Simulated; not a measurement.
# Ba4HgAs: one candidate structure, part 2 of 3

Where does Ba4HgAs go from the start given, RbAlF4 type (P4/mmm, No. 123)?

DFT PBE, scalar-relativistic, plane waves, PAW. The steps go on from the part before.

### 3 A loose first relaxation

The input, input.yaml:

```yaml
crystal:
  lattice:
    - [4.7189508024, 0.0, 0.0]
    - [0.0, 4.7189508024, 0.0]
    - [0.0, 0.0, 8.1337603606]
  atoms:
    - { symbol: Ba, position: [0.5, 0.0, 0.0] }
    - { symbol: Ba, position: [0.0, 0.5, 0.0] }
    - { symbol: Ba, position: [0.0, 0.0, 0.277] }
    - { symbol: Ba, position: [0.0, 0.0, 0.723] }
    - { symbol: Hg, position: [0.5, 0.5, 0.5] }
    - { symbol: As, position: [0.0, 0.0, 0.0] }
basis:
  ecutwfc: 420
kpoints:
  mp_grid: { grid: [4, 4, 2] }
hamiltonian:
  xc: pbe
scf:
  occupations: { method: gaussian, width: 0.1 }
  lower_state_search: "off"
output:
  forces: true
  stress: true
  eigenvalues: true
relax:
  adjacent_minimum: "off"
  f_tol: 0.04
  max_steps: 70
  cell: { stress_tol: 0.4 }
```

Started as:

```bash
$ dft run input.yaml --threads 1 --pin off --max-ram 2560MiB --backend cpu --events-out ev --progress --plain --runs-dir out
```

Log:

```text
Warning: RAYON_NUM_THREADS=1 ignored (pool sized by the plan → 1); use --threads N
Engine: dft, aarch64-unknown-linux-gnu
Pseudopotentials: kind: paw
Pseudopotential: Ba, paw, valence charge 10, recommended cutoff 420 eV (normal), Ba.paw
Pseudopotential: Hg, paw, valence charge 20, recommended cutoff 420 eV (normal), Hg.paw
Pseudopotential: As, paw, valence charge 15, recommended cutoff 420 eV (normal), As.paw
Functional definition: PBE
  parameter kappa = 0.804
  parameter beta = 0.06672455060314922
  exchange = pbe_x(kappa = kappa, mu = beta*pi^2/3)
  correlation = pbe_c(beta = beta)
Crystal: 6 atoms, lattice volume = 181.127 Å³
Basis set: ecut = 420 eV, 3563 PW (Γ), exchange–correlation on 64×64×120 points (8 copies of the dense FFT grid, shifted against one another)
Bands: 45, of which v1, the nominal top of the filled ones, is band 38 counted from 1 (37 counted from 0)
Symmetry: 16 space group operations
Space group: P4/mmm (ITA 123), of the structure as read, at distance tolerance 5.7e-5 Å
k-points: 12 of 32
Non-local potential: Ba, projectors of the file, l = 0: 3, l = 1: 2, l = 2: 2, l = 3: 2
Non-local potential: Hg, projectors of the file, l = 0: 3, l = 1: 2, l = 2: 2, l = 3: 1
Non-local potential: As, projectors of the file, l = 0: 2, l = 1: 2, l = 2: 3, l = 3: 1
PAW form: soft (Blöchl's): semilocal exchange-correlation on the pseudo side does not see the compensation charge
PAW one-centre angular grid: Ba, 194 points (default); XC on 64 Gauss nodes
PAW one-centre angular grid: Hg, 590 points (default); XC on 64 Gauss nodes
PAW one-centre angular grid: As, 590 points (default); XC on 64 Gauss nodes
Initial density: superposition of atomic densities (neutral atoms: chi_scale 0, normalization atom), corrected by the library's trained network
Initial wavefunctions: pseudopotential atomic-orbital guess
Functional: x = pbe(κ = 0.804, μ = 0.2195149727645171), c = pbe(β = 0.06672455060314922)
SCF iter   1: F=—  HF=-42450.755767 eV  |F-HF|=—  |Δ(HF+E_count)|=         —  Δρ=1.35e-2  dr2=1.46e0  ethr=1.77e-3  ⟨swp⟩=10.7  Hψ=2928  notcnv=0  defer=1
preconditioner: auto → Kerker (q_TF=auto, 2.355 Å⁻¹)  [metal: Δε(μ)=0.066 eV  Ē_g=10.348 eV  σ=0.100 eV  W_gap=0.36  n_scr=38 (ndim 8)  ℏωp=19.2 eV  f_vac=0.000  D(μ)=5.61/eV (n_scr^D=38)]
SCF iter   2: F=—  HF=-42450.548628 eV  |F-HF|=—  |Δ(HF+E_count)|=   2.07e-1  Δρ=7.73e-3  dr2=5.36e-1  ethr=1.77e-3  ⟨swp⟩=2.4  Hψ=729  notcnv=0  defer=17
SCF iter   3: F=—  HF=-42450.442391 eV  |F-HF|=—  |Δ(HF+E_count)|=   1.06e-1  Δρ=2.50e-3  dr2=3.62e-2  ethr=7.14e-4  ⟨swp⟩=2.8  Hψ=1022  notcnv=0  defer=21
SCF iter   4: F=—  HF=-42450.425497 eV  |F-HF|=—  |Δ(HF+E_count)|=   1.69e-2  Δρ=1.15e-3  dr2=5.40e-3  ethr=4.82e-5  ⟨swp⟩=2.3  Hψ=1177  notcnv=0  defer=16
SCF iter   5: F=—  HF=-42450.425111 eV  |F-HF|=—  |Δ(HF+E_count)|=   3.86e-4  Δρ=4.19e-4  dr2=9.92e-4  ethr=7.20e-6  ⟨swp⟩=2.0  Hψ=850  notcnv=0  defer=16
SCF iter   6: F=—  HF=-42450.425003 eV  |F-HF|=—  |Δ(HF+E_count)|=   1.08e-4  Δρ=1.06e-4  dr2=5.61e-5  ethr=1.32e-6  ⟨swp⟩=2.2  Hψ=940  notcnv=0  defer=16
SCF iter   7: F=—  HF=-42450.424999 eV  |F-HF|=—  |Δ(HF+E_count)|=   4.90e-6  Δρ=2.67e-5  dr2=2.13e-6  ethr=7.48e-8  ⟨swp⟩=2.0  Hψ=975  notcnv=0  defer=16
SCF iter   8: F=—  HF=-42450.424999 eV  |F-HF|=—  |Δ(HF+E_count)|=   5.38e-7  Δρ=1.06e-5  dr2=2.98e-7  ethr=2.84e-9  ⟨swp⟩=2.0  Hψ=976  notcnv=0  defer=16
SCF iter   9: F=-42450.424999 eV  HF=-42450.424999 eV  |F-HF|=1.23e-8  |Δ(HF+E_count)|=   5.45e-8  Δρ=4.04e-6  dr2=3.42e-8  ethr=1.33e-10  ⟨swp⟩=13.1  Hψ=2996  notcnv=0
SCF 1 converged in 9 iterations: F = -42450.424999 eV  dr2 = 3.42e-8
relax step   1: F+E_penalty+E_count = -42450.42499909 eV  Δ(F+E_penalty+E_count) = +0.000e0 eV  max|allowed force component| = 1.435e1 eV/Å  Δτ_max = 0.0000 Å  P = +43.272 GPa  Ω = 181.127 Å³  (9 SCF iters, dr2 threshold 1.00e-7 eV, accepted)
Crystal: 6 atoms, lattice volume = 194.562 Å³
Basis set: ecut = 420 eV, 3743 PW (Γ), exchange–correlation on 64×64×120 points (8 copies of the dense FFT grid, shifted against one another)
Initial density: handed on by an earlier stage of this run
Initial wavefunctions: those handed on with the density
SCF iter   1: F=—  HF=-42458.572926 eV  |F-HF|=—  |Δ(HF+E_count)|=         —  Δρ=2.19e-2  dr2=1.11e1  ethr=3.10e-3  ⟨swp⟩=8.5  Hψ=2602  notcnv=0
preconditioner: auto → Kerker (q_TF=auto, 2.328 Å⁻¹)  [metal: Δε(μ)=0.016 eV  Ē_g=10.476 eV  σ=0.100 eV  W_gap=0.09  n_scr=38 (ndim 8)  ℏωp=18.6 eV  f_vac=0.000  D(μ)=5.46/eV (n_scr^D=36)]
SCF iter   2: F=—  HF=-42457.734645 eV  |F-HF|=—  |Δ(HF+E_count)|=   8.38e-1  Δρ=1.17e-2  dr2=3.07e0  ethr=3.10e-3  ⟨swp⟩=2.9  Hψ=766  notcnv=0  defer=23
SCF iter   3: F=—  HF=-42457.404328 eV  |F-HF|=—  |Δ(HF+E_count)|=   3.30e-1  Δρ=3.33e-3  dr2=1.64e-1  ethr=3.10e-3  ⟨swp⟩=2.8  Hψ=885  notcnv=0  defer=22
SCF iter   4: F=—  HF=-42457.363390 eV  |F-HF|=—  |Δ(HF+E_count)|=   4.09e-2  Δρ=1.70e-3  dr2=2.20e-2  ethr=2.19e-4  ⟨swp⟩=2.5  Hψ=1147  notcnv=0  defer=21
SCF iter   5: F=—  HF=-42457.360695 eV  |F-HF|=—  |Δ(HF+E_count)|=   2.69e-3  Δρ=7.59e-4  dr2=1.63e-3  ethr=2.93e-5  ⟨swp⟩=2.0  Hψ=941  notcnv=0  defer=21
SCF iter   6: F=—  HF=-42457.360638 eV  |F-HF|=—  |Δ(HF+E_count)|=   5.67e-5  Δρ=2.02e-4  dr2=1.96e-4  ethr=2.18e-6  ⟨swp⟩=2.1  Hψ=948  notcnv=0  defer=21
SCF iter   7: F=—  HF=-42457.360617 eV  |F-HF|=—  |Δ(HF+E_count)|=   2.14e-5  Δρ=6.91e-5  dr2=1.72e-5  ethr=2.61e-7  ⟨swp⟩=2.1  Hψ=962  notcnv=0  defer=21
SCF iter   8: F=—  HF=-42457.360616 eV  |F-HF|=—  |Δ(HF+E_count)|=   6.25e-7  Δρ=2.40e-5  dr2=1.43e-6  ethr=2.29e-8  ⟨swp⟩=2.1  Hψ=964  notcnv=0  defer=21
SCF iter   9: F=-42457.360617 eV  HF=-42457.360617 eV  |F-HF|=1.71e-7  |Δ(HF+E_count)|=   2.28e-7  Δρ=9.21e-6  dr2=4.17e-7  ethr=8.00e-10  ⟨swp⟩=13.8  Hψ=2914  notcnv=0
SCF 2 converged in 9 iterations: F = -42457.360617 eV  dr2 = 4.17e-7
relax step   2: F+E_penalty+E_count = -42457.36061652 eV  Δ(F+E_penalty+E_count) = -6.936e0 eV  max|allowed force component| = 5.921e0 eV/Å  Δτ_max = 0.1984 Å  P = +29.455 GPa  Ω = 194.562 Å³  energy of the carried Pulay correction = -1.334e-3 eV  (9 SCF iters, dr2 threshold 6.00e-7 eV, accepted)
Crystal: 6 atoms, lattice volume = 222.606 Å³
Basis set: ecut = 420 eV, 4361 PW (Γ), exchange–correlation on 64×64×120 points (8 copies of the dense FFT grid, shifted against one another)
SCF iter   1: F=—  HF=-42463.403622 eV  |F-HF|=—  |Δ(HF+E_count)|=         —  Δρ=1.92e-2  dr2=1.01e1  ethr=3.10e-3  ⟨swp⟩=10.9  Hψ=2854  notcnv=0
preconditioner: auto → Kerker (q_TF=auto, 2.276 Å⁻¹)  [metal: Δε(μ)=0.007 eV  Ē_g=10.390 eV  σ=0.100 eV  W_gap=0.04  n_scr=46 (ndim 8)  ℏωp=17.4 eV  f_vac=0.000  D(μ)=4.33/eV (n_scr^D=20)]
SCF iter   2: F=—  HF=-42462.562606 eV  |F-HF|=—  |Δ(HF+E_count)|=   8.41e-1  Δρ=1.13e-2  dr2=3.54e0  ethr=3.10e-3  ⟨swp⟩=3.4  Hψ=1096  notcnv=0  defer=17
SCF iter   3: F=—  HF=-42462.195945 eV  |F-HF|=—  |Δ(HF+E_count)|=   3.67e-1  Δρ=2.35e-3  dr2=3.68e-2  ethr=3.10e-3  ⟨swp⟩=3.5  Hψ=1103  notcnv=0  defer=22
SCF iter   4: F=—  HF=-42462.188843 eV  |F-HF|=—  |Δ(HF+E_count)|=   7.10e-3  Δρ=1.24e-3  dr2=9.60e-3  ethr=4.91e-5  ⟨swp⟩=2.8  Hψ=1174  notcnv=0  defer=19
SCF iter   5: F=—  HF=-42462.187848 eV  |F-HF|=—  |Δ(HF+E_count)|=   9.95e-4  Δρ=4.82e-4  dr2=2.98e-3  ethr=1.28e-5  ⟨swp⟩=2.0  Hψ=947  notcnv=0  defer=19
SCF iter   6: F=—  HF=-42462.187399 eV  |F-HF|=—  |Δ(HF+E_count)|=   4.49e-4  Δρ=1.89e-4  dr2=2.29e-4  ethr=3.98e-6  ⟨swp⟩=2.0  Hψ=935  notcnv=0  defer=19
SCF iter   7: F=—  HF=-42462.187426 eV  |F-HF|=—  |Δ(HF+E_count)|=   2.71e-5  Δρ=7.06e-5  dr2=3.45e-5  ethr=3.06e-7  ⟨swp⟩=2.0  Hψ=966  notcnv=0  defer=19
SCF iter   8: F=—  HF=-42462.187424 eV  |F-HF|=—  |Δ(HF+E_count)|=   2.38e-6  Δρ=2.40e-5  dr2=1.93e-6  ethr=4.60e-8  ⟨swp⟩=2.0  Hψ=950  notcnv=0  defer=19
SCF iter   9: F=-42462.187424 eV  HF=-42462.187424 eV  |F-HF|=6.73e-8  |Δ(HF+E_count)|=   1.66e-7  Δρ=6.10e-6  dr2=2.54e-7  ethr=8.00e-10  ⟨swp⟩=15.4  Hψ=3589  notcnv=0
SCF 3 converged in 9 iterations: F = -42462.187424 eV  dr2 = 2.54e-7
relax step   3: F+E_penalty+E_count = -42462.18742403 eV  Δ(F+E_penalty+E_count) = -4.827e0 eV  max|allowed force component| = 2.556e0 eV/Å  Δτ_max = 0.0947 Å  P = +17.592 GPa  Ω = 222.606 Å³  energy of the carried Pulay correction = -3.834e-3 eV  (9 SCF iters, dr2 threshold 6.00e-7 eV, accepted)
[... from here on, the SCF cycles and remarks between the steps are left out ...]
relax step   4: F+E_penalty+E_count = -42464.93117782 eV  Δ(F+E_penalty+E_count) = -2.744e0 eV  max|allowed force component| = 8.877e-1 eV/Å  Δτ_max = 0.0680 Å  P = +10.903 GPa  Ω = 249.936 Å³  energy of the carried Pulay correction = -5.962e-3 eV  (9 SCF iters, dr2 threshold 6.00e-7 eV, accepted)
relax step   5: F+E_penalty+E_count = -42466.55298615 eV  Δ(F+E_penalty+E_count) = -1.622e0 eV  max|allowed force component| = 2.211e-2 eV/Å  Δτ_max = 0.0297 Å  P = +6.168 GPa  Ω = 279.018 Å³  energy of the carried Pulay correction = -7.956e-3 eV  (9 SCF iters, dr2 threshold 6.00e-7 eV, accepted)
relax step   6: F+E_penalty+E_count = -42467.39089729 eV  Δ(F+E_penalty+E_count) = -8.379e-1 eV  max|allowed force component| = 1.273e-1 eV/Å  Δτ_max = 0.0102 Å  P = +1.907 GPa  Ω = 311.232 Å³  energy of the carried Pulay correction = -9.899e-3 eV  (9 SCF iters, dr2 threshold 6.00e-7 eV, accepted)
relax step   7: F+E_penalty+E_count = -42467.49524662 eV  Δ(F+E_penalty+E_count) = -1.043e-1 eV  max|allowed force component| = 1.030e-1 eV/Å  Δτ_max = 0.0188 Å  P = -0.093 GPa  Ω = 328.805 Å³  energy of the carried Pulay correction = -1.086e-2 eV  (9 SCF iters, dr2 threshold 6.00e-7 eV, accepted)
relax step   8: F+E_penalty+E_count = -42467.49669251 eV  Δ(F+E_penalty+E_count) = -1.446e-3 eV  max|allowed force component| = 4.153e-2 eV/Å  Δτ_max = 0.0074 Å  P = -0.012 GPa  Ω = 328.488 Å³  energy of the carried Pulay correction = -1.084e-2 eV  (6 SCF iters, dr2 threshold 6.00e-7 eV, accepted)
relax step   9: F+E_penalty+E_count = -42467.49692684 eV  Δ(F+E_penalty+E_count) = -2.343e-4 eV  max|allowed force component| = 1.806e-3 eV/Å  Δτ_max = 0.0048 Å  P = +0.003 GPa  Ω = 328.550 Å³  energy of the carried Pulay correction = -1.085e-2 eV  (6 SCF iters, dr2 threshold 1.08e-7 eV, accepted)
relax step  10: F+E_penalty+E_count = -42468.07695985 eV  Δ(F+E_penalty+E_count) = -5.800e-1 eV  max|allowed force component| = 7.665e-4 eV/Å  Δτ_max = 0.0000 Å  P = +2.526 GPa  Ω = 328.550 Å³  stress off target by 2.87e0 GPa  SCF on the basis re-selected at this cell (its energy is not comparable with the rows above)  (8 SCF iters)
relax step  11: F+E_penalty+E_count = -42468.45359927 eV  Δ(F+E_penalty+E_count) = -3.766e-1 eV  max|allowed force component| = 3.813e-2 eV/Å  Δτ_max = 0.0606 Å  P = +0.982 GPa  Ω = 365.752 Å³  energy of the carried Pulay correction = -1.999e-3 eV  (9 SCF iters, dr2 threshold 6.00e-7 eV, accepted)
relax step  12: F+E_penalty+E_count = -42468.55755413 eV  Δ(F+E_penalty+E_count) = -1.040e-1 eV  max|allowed force component| = 1.225e-1 eV/Å  Δτ_max = 0.0727 Å  P = +0.434 GPa  Ω = 394.474 Å³  energy of the carried Pulay correction = -4.264e-3 eV  (9 SCF iters, dr2 threshold 6.00e-7 eV, accepted)
relax step  13: F+E_penalty+E_count = -42468.57953731 eV  Δ(F+E_penalty+E_count) = -2.198e-2 eV  max|allowed force component| = 9.316e-2 eV/Å  Δτ_max = 0.0081 Å  P = -0.104 GPa  Ω = 420.202 Å³  energy of the carried Pulay correction = -6.132e-3 eV  (9 SCF iters, dr2 threshold 6.00e-7 eV, accepted)
relax step  14: F+E_penalty+E_count = -42468.58260459 eV  Δ(F+E_penalty+E_count) = -3.067e-3 eV  max|allowed force component| = 4.926e-2 eV/Å  Δτ_max = 0.0267 Å  P = +0.053 GPa  Ω = 416.694 Å³  energy of the carried Pulay correction = -5.888e-3 eV  (7 SCF iters, dr2 threshold 5.42e-7 eV, accepted)
relax step  15: F+E_penalty+E_count = -42468.58347786 eV  Δ(F+E_penalty+E_count) = -8.733e-4 eV  max|allowed force component| = 3.105e-4 eV/Å  Δτ_max = 0.0148 Å  P = -0.017 GPa  Ω = 416.825 Å³  energy of the carried Pulay correction = -5.899e-3 eV  (7 SCF iters, dr2 threshold 1.52e-7 eV, accepted)
Basis set: ecut = 420 eV, 8175 PW (Γ), exchange–correlation on 90×90×144 points (8 copies of the dense FFT grid, shifted against one another)
iter 1 solved again at ethr=6.58e-7 eV; its pass at ethr=3.10e-3 eV (dr2=4.94e-4 eV) is discarded
SCF iter   1: F=—  HF=-42468.573567 eV  |F-HF|=—  |Δ(HF+E_count)|=         —  Δρ=3.32e-4  dr2=1.46e-4  ethr=6.58e-7  ⟨swp⟩=4.5  Hψ=4486  notcnv=0
preconditioner: auto → Kerker (q_TF=auto, 2.050 Å⁻¹)  [metal: Δε(μ)=0.009 eV  Ē_g=4.417 eV  σ=0.100 eV  W_gap=0.05  n_scr=58 (ndim 8)  ℏωp=8.7 eV  f_vac=0.000  D(μ)=11.63/eV (n_scr^D=66)]
SCF iter   2: F=—  HF=-42468.586958 eV  |F-HF|=—  |Δ(HF+E_count)|=   1.34e-2  Δρ=1.67e-4  dr2=5.55e-6  ethr=1.94e-7  ⟨swp⟩=2.6  Hψ=793  notcnv=0
SCF iter   3: F=—  HF=-42468.590314 eV  |F-HF|=—  |Δ(HF+E_count)|=   3.36e-3  Δρ=7.30e-5  dr2=6.93e-6  ethr=7.40e-9  ⟨swp⟩=3.0  Hψ=973  notcnv=0
SCF iter   4: F=—  HF=-42468.591014 eV  |F-HF|=—  |Δ(HF+E_count)|=   7.00e-4  Δρ=1.10e-5  dr2=2.11e-6  ethr=7.40e-9  ⟨swp⟩=2.0  Hψ=661  notcnv=0
SCF iter   5: F=—  HF=-42468.591022 eV  |F-HF|=—  |Δ(HF+E_count)|=   8.27e-6  Δρ=5.28e-6  dr2=7.57e-7  ethr=2.81e-9  ⟨swp⟩=1.8  Hψ=807  notcnv=0
SCF iter   6: F=—  HF=-42468.591024 eV  |F-HF|=—  |Δ(HF+E_count)|=   1.47e-6  Δρ=1.48e-6  dr2=3.34e-8  ethr=1.01e-9  ⟨swp⟩=2.0  Hψ=717  notcnv=0
SCF iter   7: F=—  HF=-42468.591024 eV  |F-HF|=—  |Δ(HF+E_count)|=   1.02e-7  Δρ=8.37e-7  dr2=3.97e-8  ethr=4.45e-11  ⟨swp⟩=3.0  Hψ=1014  notcnv=0
SCF iter   8: F=-42468.591024 eV  HF=-42468.591024 eV  |F-HF|=6.48e-10  |Δ(HF+E_count)|=   1.29e-9  Δρ=2.35e-7  dr2=1.31e-9  ethr=5.12e-12  ⟨swp⟩=4.2  Hψ=2463  notcnv=0
SCF 16 converged in 8 iterations: F = -42468.591024 eV  dr2 = 1.31e-9
relax step  16: F+E_penalty+E_count = -42468.59102363 eV  Δ(F+E_penalty+E_count) = -7.546e-3 eV  max|allowed force component| = 4.821e-4 eV/Å  Δτ_max = 0.0000 Å  P = +0.014 GPa  Ω = 416.825 Å³  stress off target by 1.00e-1 GPa  SCF on the basis re-selected at this cell (its energy is not comparable with the rows above)  (8 SCF iters)
basis re-selected at this cell: Δ(F+E_penalty+E_count) = -7.546e-3 eV, ΔP = +0.031 GPa vs the last step (what re-selecting the basis moved, of the pressure what is left beyond the Pulay correction that the steps carried, after the strain that the cell walked since its last selection, with what the two solves' SCF thresholds leave and, on support functions, any second-order correction that the steps lacked; it is no measure of the basis error at this ecutwfc). The dense FFT grid was sized anew with the basis: this SCF ran on 45×45×72 points, the steps before it on 40×40×72, so part of this shift can come from that change (see relax.cell in the input reference). This SCF's stress stands 1.00e-1 GPa from its target on what of the cell is left free (relax.cell.stress_tol is 4.00e-1 GPa) and its largest allowed force component is 4.82e-4 eV/Å (relax.f_tol is 4.00e-2 eV/Å): within both
SCF converged after 8 iterations
Free energy (F): -42468.591024 eV
Harris-Foulkes:  -42468.591024 eV  (|F-HF|=6.48e-10)
Internal energy: -42468.533219 eV  (E = F + TS)
E sigma→0 (E₀):  -42468.562121 eV
Entropy (-TS):   -0.057805 eV (-9.634 meV/atom)
Fermi energy:    4.278838 eV
--- Per-component energies (eV) ---
  E_band       = -1326.265103
  E_kinetic    = 1374.610713
  E_local      = -9502.873215  (includes V_loc(G=0)·N_el)
  E_nonlocal   = -370.338440
  E_hartree    = 4201.389351
  E_xc         = -965.479286
  E_vxc        = -875.083766  (∫ρ·V_xc dr)
  E_paw        = -32683.959573  (= ΣΔE_a)
  E_vpaw       = -355.358985  (= ΣTr[D̂ρ^β])
  E_aug_tail   = 0.000928  (compensation charges beyond the density's cutoff)
  E_ewald      = -4521.883698
  E_smearing   = -0.057805  (= −TS)
  E_closure    = 0.000000  (closes the sum)
  Σ components = -42468.591024   (vs F -42468.591024, Δ=0.00e0)
--- Forces (eV/Å), atoms counted from 1 ---
  atom   1  Ba     0.00000000     0.00000000     0.00000000
  atom   2  Ba     0.00000000    -0.00000000     0.00000000
  atom   3  Ba     0.00000000     0.00000000     0.00048207
  atom   4  Ba     0.00000000     0.00000000    -0.00048207
  atom   5  Hg     0.00000000    -0.00000000     0.00000000
  atom   6  As     0.00000000     0.00000000     0.00000000
  max |Σ_I F_I| component: 5.42e-20 eV/Å
--- Stress (GPa, compression-positive) ---
       -0.028542       0.000000       0.000000
        0.000000      -0.028542       0.000000
        0.000000       0.000000       0.100195
  P = ⅓ Tr σ = 0.0144 GPa (0.144 kbar)
--- Band table (eV; the first three rows and the last of 12) ---
  k-point 0: bands = ["-110.2077", "-58.6594", "-58.6594", "-58.6407", "-30.6357", "-30.6210", "-30.6210", "-30.6151", "-30.6044", "-25.5149", "-25.5027", "-24.6764", "-24.6405", "-10.7822", "-10.6798", "-10.6798", "-10.6527", "-10.6527", "-10.5879", "-10.0300", "-10.0300", "-9.9550", "-9.9142", "-9.7637", "-9.7637", "-6.0933", "-2.0774", "-2.0680", "-2.0446", "-2.0446", "-2.0335", "0.5136", "1.9925", "2.9457", "2.9457", "3.0627", "3.7709", "4.2456", "4.3845", "4.4417", "4.4456", "4.4456", "4.9033", "5.2426", "5.2890"]
  k-point 1: bands = ["-110.2077", "-58.6594", "-58.6594", "-58.6407", "-30.6357", "-30.6210", "-30.6210", "-30.6151", "-30.6044", "-25.5148", "-25.5028", "-24.6764", "-24.6405", "-10.7618", "-10.6718", "-10.6718", "-10.6610", "-10.6610", "-10.6069", "-10.0297", "-10.0297", "-9.9611", "-9.9142", "-9.7636", "-9.7636", "-6.0786", "-2.0774", "-2.0680", "-2.0446", "-2.0446", "-2.0335", "0.5089", "1.8325", "2.7644", "2.9678", "2.9678", "4.2197", "4.2909", "4.2909", "4.3899", "4.4460", "4.6359", "4.8969", "5.2960", "5.4389"]
  k-point 2: bands = ["-110.2077", "-58.6594", "-58.6594", "-58.6407", "-30.6357", "-30.6210", "-30.6210", "-30.6150", "-30.6044", "-25.5148", "-25.5027", "-24.6712", "-24.6458", "-10.8007", "-10.6791", "-10.6785", "-10.6602", "-10.6525", "-10.5822", "-10.0188", "-9.9926", "-9.9488", "-9.9200", "-9.8339", "-9.8040", "-5.8507", "-2.0783", "-2.0650", "-2.0463", "-2.0449", "-2.0322", "0.6149", "1.8729", "2.0297", "2.7840", "3.2855", "3.9688", "3.9920", "4.5508", "4.6268", "4.6902", "4.7088", "4.9662", "5.3434", "5.3467"]
  k-point 11: bands = ["-110.2077", "-58.6594", "-58.6594", "-58.6407", "-30.6356", "-30.6210", "-30.6210", "-30.6148", "-30.6044", "-25.5146", "-25.5025", "-24.6587", "-24.6587", "-10.7510", "-10.7463", "-10.6856", "-10.6856", "-10.6577", "-10.6577", "-10.1787", "-10.0577", "-9.9337", "-9.9337", "-9.7624", "-9.6676", "-5.1376", "-2.0828", "-2.0559", "-2.0468", "-2.0468", "-2.0285", "0.8247", "1.1578", "1.1578", "1.3673", "4.2717", "4.2717", "4.3979", "4.4247", "4.7273", "4.7273", "5.1153", "5.1778", "5.1778", "5.5081"]
--- Relaxed structure (14 steps of the walk, 14 accepted, 2 SCFs on fresh bases) ---
  F+E_penalty+E_count = -42468.59102363 eV   max|allowed force component| = 4.821e-4 eV/Å   (the final SCF, on the basis selected at the relaxed cell)
  cell:  # Å, volume = 416.8252 Å³
    - [6.240872431987371, -2.0254369969067267e-33, 0.0]
    - [-5.8805438460377454e-33, 6.240872431987371, 0.0]
    - [0.0, 0.0, 10.701960233767068]
  atoms:
    - { symbol: Ba, position: [0.5, -3.085528394315991e-36, -5.687319350689901e-19] }
    - { symbol: Ba, position: [-5.701584841875711e-34, 0.5, -5.687319350689901e-19] }
    - { symbol: Ba, position: [4.243016710160033e-35, -9.482436561649234e-36, 0.30112571067015803] }
    - { symbol: Ba, position: [2.6368148463374174e-35, -2.7098844100348895e-35, 0.698874289329842] }
    - { symbol: Hg, position: [0.5, 0.5, 0.49999999999999994] }
    - { symbol: As, position: [5.809860649900148e-34, 6.979139736249925e-35, -5.687319350689901e-19] }
```

Run time: 3.4 min. Hardware: 1 thread of Arm Neoverse V2, shared host; peak memory 0.65 GiB.

Step by step:

```csv
step,energy from step 1 (eV/cell),largest force component (eV/Å),pressure (GPa),volume (Å³)
1,0.0000,14.3462,43.27,181.13
2,-6.9356,5.9211,29.45,194.56
3,-11.7624,2.5562,17.59,222.61
4,-14.5062,0.8877,10.90,249.94
5,-16.1280,0.0221,6.17,279.02
6,-16.9659,0.1273,1.91,311.23
7,-17.0702,0.1030,-0.09,328.81
8,-17.0717,0.0415,-0.01,328.49
9,-17.0719,0.0018,0.00,328.55
10,-17.6520,0.0008,2.53,328.55
11,-18.0286,0.0381,0.98,365.75
12,-18.1326,0.1225,0.43,394.47
13,-18.1545,0.0932,-0.10,420.20
14,-18.1576,0.0493,0.05,416.69
15,-18.1585,0.0003,-0.02,416.83
16,-18.1660,0.0005,0.01,416.83
```

Step 1 is the start. Steps 10, 16 each repeat the geometry before them on a plane-wave basis chosen anew, so the energy can jump there without any move.

|  | before | after | change |
| --- | --- | --- | --- |
| a (Å) | 4.719 | 6.241 | +32.3 % |
| b (Å) | 4.719 | 6.241 | +32.3 % |
| c (Å) | 8.134 | 10.702 | +31.6 % |
| volume (Å³/atom) | 30.19 | 69.47 | +130.1 % |
| shortest distance (Å) | 2.253 | 3.120 | +38.5 % |
| space group (0.01 Å) | P4/mmm | P4/mmm | same |

Forces and stress were held to the start's 16 operations: a distortion of lower symmetry was not tested.

[end of part 2 of 3]
